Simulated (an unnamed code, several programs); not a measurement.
An ordered 4-atom cell of Mg2TeS on the rocksalt lattice (P4/mmm), relaxed with r2SCAN in the unnamed code (plane waves, PAW): it is tetragonal, P4/mmm (No. 123); conventional cell a = 3.988 Å, c = 5.592 Å, 22.23 Å³ an atom. Around S lie 6 Mg at 2.80–2.82 Å; around Mg lie 2 S at 2.80 Å and 4 Te at 2.82 Å; around Te lie 6 Mg at 2.80–2.82 Å; around Mg lie 2 Te at 2.80 Å and 4 S at 2.82 Å. The cell was then scaled with its shape and fractional coordinates held, which makes it stiffer than a relaxed compression. All values are calculated for a non-magnetic cell, which may be hypothetical.

```csv
V (Å³/atom),E (meV/atom)
20.900,16.69
21.567,3.93
22.234,0.00
23.569,13.81
```

(1) Pass a cubic E = c₀ + c₁u + c₂u² + c₃u³, with u = V − 22.067 Å³, through these points.

(2) Where is the minimum, and what bulk modulus follows?

(3) Predict the energy and the pressure at the withheld volume, 22.902 Å³.

Answers

(1) c₀ = 0.22, c₁ = -2.795, c₂ = 8.905, c₃ = -0.6795 (meV and Å³).

(2) dE/du = 0 at u = +0.160, so V₀ = 22.23 Å³. B = V₀ d²E/dV² = 22.23 × (2c₂ + 6c₃u) = 22.23 × 17.157 = 381 meV/Å³, and 1 meV/Å³ is 0.16022 GPa: 61 GPa. A third-order Birch-Murnaghan fit to all five points gives 22.23 Å³ and 61 GPa.

(3) With u = +0.835: E ≈ 3.70 meV and P = −dE/dV ≈ -1.71 GPa. The run gives 3.65 meV and, from its stress, -1.70 GPa.

Cost: 5 of the runs behind this (r2SCAN single point; inputs of 4 atoms) took 2.7 to 3.2 s of wall time each (median 3 s), on 2 threads of Intel Xeon Platinum 8488C (Sapphire Rapids). Launch command: `dft run input.yaml --threads 2 --pin off --max-ram 2764MiB --backend cpu --events-out ev --progress --plain --runs-dir out`. The hosts were shared, so the times are rough. The unnamed code was a development build.
